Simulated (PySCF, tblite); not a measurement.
# C31H32F2O5S2: electronic excitations, NMR shifts, part 2 of 2

tblite 0.8.0 and PySCF 2.14.0. Atoms count from 0. Earlier steps stand in the parts before.

## Step 4: NMR shifts: GIAO KT3/pcSseg-1

What the job is given:

```
{"job": {"kind": "nmr", "xc": "KT3", "basis": "pcSseg-1", "pop": false}, "charge": 0, "multiplicity": 1}
O      3.702791     3.365874    -4.993339
C      2.713930     2.987108    -5.561117
O      1.947350     3.698019    -6.363240
C      2.252593     5.084316    -6.536223
C      0.950189     5.851312    -6.792407
C      1.272341     7.298089    -7.179024
C     -0.029866     8.054123    -7.447068
C     -0.895977     8.049740    -6.188228
C     -1.216850     6.606336    -5.801476
C     -1.976714     5.925779    -6.938064
C     -1.115802     5.938486    -8.199337
C     -0.788640     7.379213    -8.589022
C      0.180449     5.178501    -7.932595
C      0.084172     5.853332    -5.529845
C      2.090283     1.636339    -5.352128
F      1.386107     1.178891    -6.408211
F      2.969415     0.668575    -5.016033
S      0.909137     1.865200    -3.903592
O      1.767210     2.159710    -2.788875
O      0.011318     2.912245    -4.301293
O      0.264815     0.543347    -3.812242
C     -2.194549    -2.144469     1.971359
C     -2.309611    -0.774604     1.807543
C     -1.803260    -0.160700     0.672815
C     -1.173064    -0.925262    -0.294017
S     -0.472728    -0.259586    -1.847814
C      1.227395    -0.188155    -1.264797
C      2.210866    -0.599904    -2.146876
C      3.536856    -0.539929    -1.758975
C      3.870797    -0.085039    -0.494518
C      2.876171     0.289531     0.392708
C      1.544606     0.232701     0.015715
C     -1.128414     1.413206    -1.763205
C     -2.347219     1.592890    -2.398404
C     -2.901374     2.858015    -2.461566
C     -2.234515     3.932182    -1.896976
C     -1.020011     3.738378    -1.264179
C     -0.454314     2.475226    -1.191506
C     -1.064374    -2.299114    -0.135913
C     -1.571923    -2.908235     0.997185
H      2.765729     5.448005    -5.640635
H      2.931778     5.174320    -7.392367
H      1.902379     7.318114    -8.071950
H      1.823576     7.782772    -6.369536
H      0.204828     9.088300    -7.725607
H     -0.366430     8.543898    -5.370230
H     -1.819601     8.603754    -6.372428
H     -1.832460     6.596780    -4.895149
H     -2.919294     6.446587    -7.125319
H     -2.206251     4.896777    -6.656320
H     -1.657662     5.453184    -9.019221
H     -0.178926     7.388829    -9.495545
H     -1.709920     7.927726    -8.797907
H      0.796633     5.162180    -8.835265
H     -0.039872     4.148767    -7.650741
H      0.627699     6.341365    -4.716297
H     -0.124945     4.828029    -5.221666
H     -2.590750    -2.617828     2.856688
H     -2.798959    -0.176993     2.561719
H     -1.904856     0.906298     0.543403
H      1.935865    -0.926596    -3.135052
H      4.306050    -0.833924    -2.455444
H      4.907396    -0.022760    -0.198858
H      3.132565     0.637462     1.382300
H      0.772521     0.510947     0.717530
H     -2.840390     0.749580    -2.856481
H     -3.841988     3.005722    -2.969588
H     -2.656412     4.923640    -1.959561
H     -0.489622     4.576735    -0.840058
H      0.511286     2.346016    -0.732638
H     -0.581167    -2.881152    -0.905848
H     -1.486868    -3.977307     1.115465
```

With the program's defaults for keys left out, this is: GIAO KT3/pcSseg-1 NMR shielding, non-relativistic, gas phase.

What it wrote:

```text
start: PBE on a coarse grid of 59602 points
cycle   1  E = -2568.6222735036  dE =  7.355e+00  |g| = 2.171e+00  |ddm| = 8.948e+00
cycle   2  E = -2561.8554117308  dE =  6.767e+00  |g| = 5.743e+00  |ddm| = 9.810e+00
cycle   3  E = -2569.1715028424  dE = -7.316e+00  |g| = 1.241e+00  |ddm| = 9.231e+00
cycle   4  E = -2569.4958496357  dE = -3.243e-01  |g| = 5.497e-01  |ddm| = 1.972e+00
cycle   5  E = -2569.5222424078  dE = -2.639e-02  |g| = 4.253e-01  |ddm| = 9.454e-01
cycle   6  E = -2569.5632778594  dE = -4.104e-02  |g| = 9.563e-02  |ddm| = 5.098e-01
cycle   7  E = -2569.5650009319  dE = -1.723e-03  |g| = 3.953e-02  |ddm| = 1.460e-01
cycle   8  E = -2569.5653237682  dE = -3.228e-04  |g| = 1.458e-02  |ddm| = 5.333e-02
cycle   9  E = -2569.5653744613  dE = -5.069e-05  |g| = 5.242e-03  |ddm| = 2.035e-02
final grid: 537575 points
cycle  10  E = -2605.1542923721  dE = -9.110e-02  |g| = 3.634e-01  |ddm| = 1.409e+00
cycle  11  E = -2605.1062425760  dE =  4.805e-02  |g| = 6.231e-01  |ddm| = 7.708e-01
cycle  12  E = -2605.1685590592  dE = -6.232e-02  |g| = 1.330e-01  |ddm| = 5.767e-01
cycle  13  E = -2605.1713471912  dE = -2.788e-03  |g| = 6.336e-02  |ddm| = 1.680e-01
cycle  14  E = -2605.1720640390  dE = -7.168e-04  |g| = 1.764e-02  |ddm| = 5.925e-02
cycle  15  E = -2605.1721282431  dE = -6.420e-05  |g| = 3.770e-03  |ddm| = 1.917e-02
cycle  16  E = -2605.1721325699  dE = -4.327e-06  |g| = 1.606e-03  |ddm| = 5.078e-03
cycle  17  E = -2605.1721327350  dE = -1.652e-07  |g| = 8.887e-04  |ddm| = 2.556e-03
cycle  18  E = -2605.1721315766  dE =  1.158e-06  |g| = 1.899e-04  |ddm| = 1.026e-03
cycle  19  E = -2605.1721315647  dE =  1.190e-08  |g| = 7.085e-05  |ddm| = 2.627e-04
converged SCF energy = -2605.1721315647

GIAO shielding tensors (ppm)
atom      isotropic    diamagn.    paramagn.     s11        s22        s33       span
  0 O      -73.832     402.219    -476.051   -322.877   -213.308    314.689    637.567
  1 C       29.545     263.376    -233.831    -59.844     72.727     75.751    135.595
  2 O      116.096     404.789    -288.693    -53.832    179.446    222.673    276.506
  3 C      108.392     232.173    -123.781     80.608    107.555    137.013     56.405
  4 C      147.014     244.034     -97.020    138.029    145.311    157.702     19.674
  5 C      142.230     239.687     -97.457    134.628    142.293    149.768     15.140
  6 C      149.695     267.575    -117.880    144.765    145.934    158.387     13.622
  7 C      142.498     249.497    -106.999    137.167    144.511    145.816      8.649
  8 C      149.809     225.022     -75.213    145.499    146.731    157.196     11.697
  9 C      144.803     237.840     -93.037    139.877    146.069    148.464      8.587
 10 C      150.108     251.291    -101.183    145.739    146.942    157.643     11.905
 11 C      142.790     262.391    -119.602    139.109    144.328    144.932      5.822
 12 C      143.155     235.393     -92.237    133.718    147.505    148.243     14.526
 13 C      143.142     231.705     -88.563    133.758    146.021    149.647     15.889
 14 C       65.774     264.777    -199.003     53.107     67.530     76.685     23.579
 15 F      294.344     468.443    -174.099    204.287    325.487    353.259    148.972
 16 F      296.875     484.187    -187.312    214.892    324.216    351.518    136.626
 17 S      235.602    1066.049    -830.447    118.461    245.509    342.837    224.377
 18 O       95.138     417.708    -322.570     67.950     99.849    117.616     49.666
 19 O      110.333     402.357    -292.024     86.734    102.703    141.562     54.828
 20 O       46.512     424.458    -377.946     21.378     41.014     77.143     55.764
 21 C       61.427     255.328    -193.901    -37.022     46.437    174.865    211.887
 22 C       61.555     255.735    -194.180    -37.808     51.612    170.861    208.670
 23 C       60.664     257.059    -196.395    -30.429     42.459    169.962    200.391
 24 C       46.325     272.232    -225.907    -29.002     29.068    138.908    167.911
 25 S      379.297    1068.044    -688.747    350.667    373.660    413.565     62.897
 26 C       55.451     273.967    -218.516    -24.484     54.929    135.910    160.394
 27 C       51.918     252.920    -201.002    -41.220     27.249    169.724    210.944
 28 C       58.870     257.309    -198.439    -39.878     44.763    171.726    211.604
 29 C       59.201     256.773    -197.572    -38.883     41.957    174.529    213.412
 30 C       62.778     256.734    -193.956    -34.317     52.427    170.225    204.542
 31 C       57.985     261.300    -203.314    -32.309     33.630    172.635    204.943
 32 C       54.116     274.195    -220.079    -24.659     50.003    137.004    161.663
 33 C       61.397     253.463    -192.066    -27.604     46.353    165.442    193.046
 34 C       61.280     259.044    -197.765    -36.264     47.965    172.138    208.402
 35 C       58.776     259.505    -200.730    -41.000     41.285    176.042    217.042
 36 C       60.819     258.593    -197.773    -37.161     46.719    172.900    210.061
 37 C       59.710     262.119    -202.410    -30.688     28.170    181.648    212.336
 38 C       60.974     252.794    -191.820    -33.786     48.748    167.959    201.745
 39 C       61.688     255.790    -194.102    -37.222     50.565    171.721    208.943
 40 H       27.463      27.403       0.060     22.929     28.652     30.808      7.879
 41 H       28.659      24.089       4.569     23.122     29.589     33.265     10.143
 42 H       30.347      25.374       4.973     26.333     28.988     35.720      9.387
 43 H       30.326      24.493       5.833     26.731     29.206     35.040      8.310
 44 H       29.796      21.212       8.584     25.684     26.039     37.665     11.981
 45 H       29.967      28.626       1.342     26.627     27.914     35.361      8.734
 46 H       29.889      27.197       2.692     26.461     27.494     35.712      9.251
 47 H       29.953      34.478      -4.526     24.933     28.221     36.704     11.772
 48 H       30.024      29.338       0.686     26.590     27.984     35.500      8.910
 49 H       29.916      31.306      -1.389     26.149     28.677     34.923      8.775
 50 H       29.838      26.479       3.360     25.738     26.811     36.965     11.227
 51 H       29.943      23.187       6.756     26.652     26.981     36.196      9.544
 52 H       29.875      22.893       6.982     26.677     26.885     36.063      9.386
 53 H       30.395      28.920       1.475     26.339     29.575     35.273      8.934
 54 H       29.334      26.036       3.298     25.128     28.783     34.092      8.964
 55 H       30.914      34.902      -3.988     27.894     30.061     34.786      6.892
 56 H       28.637      31.685      -3.048     20.416     26.015     39.480     19.063
 57 H       24.427      31.462      -7.035     20.921     25.888     26.472      5.551
 58 H       24.445      34.522     -10.077     20.473     24.130     28.732      8.259
 59 H       24.891      41.208     -16.316     18.951     21.659     34.064     15.112
 60 H       22.740      40.820     -18.080     18.210     22.665     27.347      9.137
 61 H       23.985      32.131      -8.146     20.786     23.711     27.458      6.673
 62 H       24.255      31.954      -7.699     21.013     25.753     25.999      4.986
 63 H       24.409      36.473     -12.064     20.704     24.407     28.117      7.413
 64 H       24.748      42.279     -17.531     19.353     23.562     31.328     11.976
 65 H       24.157      38.718     -14.560     20.741     22.315     29.416      8.675
 66 H       24.203      32.567      -8.364     21.650     24.398     26.561      4.911
 67 H       24.244      33.203      -8.958     22.964     24.479     25.290      2.327
 68 H       24.271      37.814     -13.543     21.243     24.009     27.562      6.319
 69 H       23.714      42.390     -18.676     19.866     21.590     29.686      9.819
 70 H       24.402      37.985     -13.583     19.911     22.016     31.280     11.369
 71 H       24.357      32.210      -7.853     20.564     24.794     27.714      7.150
```

Wall time 53 s (8 threads of Intel Xeon Platinum 8259CL at 2.50GHz, shared host); peak memory 3.9 GiB.

The references, computed at this level on geometries of the same kind, shield at (ppm): ¹H TMS 31.76, ¹³C TMS 184.7, ¹⁹F CFCl3 142.4, ¹⁷O H2O 330.8. Their shielding less the atom's gives the shift. The references are single molecules in the gas phase, so shifts against H2O, NH3, PH3, H3PO4 or CFCl3 are not on the usual liquid scales and can be off by tens of ppm. Atoms listed in one row are averaged.

```
                       atoms                                                        environment  σ (ppm)  δ (ppm)
                          C1                                              ester carbonyl carbon     29.5    155.2
               C24, C26, C32                                     aromatic carbon bearing sulfur     52.0    132.8
C23, C27, C31, C33, C37, C38                                                        aromatic CH     58.8    125.9
               C21, C29, C35                                                        aromatic CH     59.8    124.9
C22, C28, C30, C34, C36, C39                                                        aromatic CH     61.2    123.6
                         C14  fully substituted sp3 carbon bonded to 2 F and S, α to a carbonyl     65.8    118.9
                          C3                                                sp3 CH2 bonded to O    108.4     76.3
                C5, C12, C13                                                  sp3 CH2 in a ring    142.8     41.9
                 C7, C9, C11                                                  sp3 CH2 in a ring    143.4     41.4
                          C4                                    quaternary sp3 carbon in a ring    147.0     37.7
                 C6, C8, C10                                                   sp3 CH in a ring    149.9     34.9
H59, H60, H64, H65, H69, H70                                         hydrogen on an aromatic CH    24.11     7.65
H58, H61, H63, H66, H68, H71                                         hydrogen on an aromatic CH    24.28     7.48
               H57, H62, H67                                         hydrogen on an aromatic CH    24.31     7.45
                    H40, H41                                 hydrogen on an sp3 CH2 bonded to O    28.06     3.70
               H44, H47, H50                                    hydrogen on an sp3 CH in a ring    29.86     1.90
               H46, H48, H52                                   hydrogen on an sp3 CH2 in a ring    29.93     1.83
               H45, H49, H51                                   hydrogen on an sp3 CH2 in a ring    29.94     1.82
H42, H43, H53, H54, H55, H56                                   hydrogen on an sp3 CH2 in a ring    29.99     1.77
                          O0                                              ester carbonyl oxygen    -73.8    404.6
                         O20                                     oxygen of an anionic S–O group     46.5    284.3
                    O18, O19                                     oxygen of an anionic S–O group    102.7    228.1
                          O2                                                ester alkoxy oxygen    116.1    214.7
                    F15, F16                                            fluorine of a CF2 group    295.6   -153.2
                         S17                                                    sulfonyl sulfur      236        –
                         S25                                               sulfur bonded to 3 C      379        –
```

Ring of atoms C4, C5, C6, C7, C8, C13: NICS(0) -1.3, NICS(1) -1.3, NICS(1)zz -1.8 ppm (means of both faces).

The two faces differ (NICS(1)zz -7.0 and 3.4 ppm).

Ring of atoms C6, C7, C8, C9, C10, C11: NICS(0) -1.1, NICS(1) -1.3, NICS(1)zz -3.5 ppm (means of both faces).

The two faces differ (NICS(1)zz 2.0 and -9.1 ppm).

Ring of atoms C21, C22, C23, C24, C38, C39: NICS(0) -8.9, NICS(1) -10.9, NICS(1)zz -27.2 ppm (means of both faces).

## Step 5: Outcome

What follows sums up all 2 parts.

| quantity | value |
| --- | --- |
| lowest singlet (wB97X-D/def2-SVP) | 5.39 eV (230 nm), f = 0.022 |
| brightest single state of those computed | state 6, 5.82 eV, f = 0.089 |
| lowest triplet | 4.05 eV |
| ¹³C shifts against TMS (KT3/pcSseg-1, means over atoms taken as alike) | 155.2, 132.8, 125.9, 124.9, 123.6, 118.9, 76.3, 41.9, 41.4, 37.7, 34.9 ppm |
| ¹H shifts against TMS (KT3/pcSseg-1, means over atoms taken as alike) | 7.65, 7.48, 7.45, 3.70, 1.90, 1.83, 1.82, 1.77 ppm |
| ¹⁷O shifts against H2O (KT3/pcSseg-1, means over atoms taken as alike) | 404.6, 284.3, 228.1, 214.7 ppm |
| ¹⁹F shifts against CFCl3 (KT3/pcSseg-1, means over atoms taken as alike) | -153.2 ppm |
| shieldings of S (KT3/pcSseg-1) | S17 235.6, S25 379.3 ppm |

In words: The first singlet state (HOMO−7→LUMO 0.15, HOMO−2→LUMO 0.10) lies at 5.39 eV and is weak; of the 6 states computed, the strongest absorption comes from state 6 at 5.82 eV (the last computed, so partners may be missing). The lowest triplet lies 1.34 eV below the lowest singlet. C1 (ester carbonyl carbon) lies farthest downfield among carbon, at 155.2 ppm; it is a carbonyl in resonance with an O or N lone pair, the region of acids, esters and amides. At KT3/pcSseg-1: The widest tensor belongs to O0: span 638 ppm, with a paramagnetic part of -476 ppm. NICS(1)zz of -27 ppm above the planar ring from C21 marks a diatropic (aromatic) ring current.
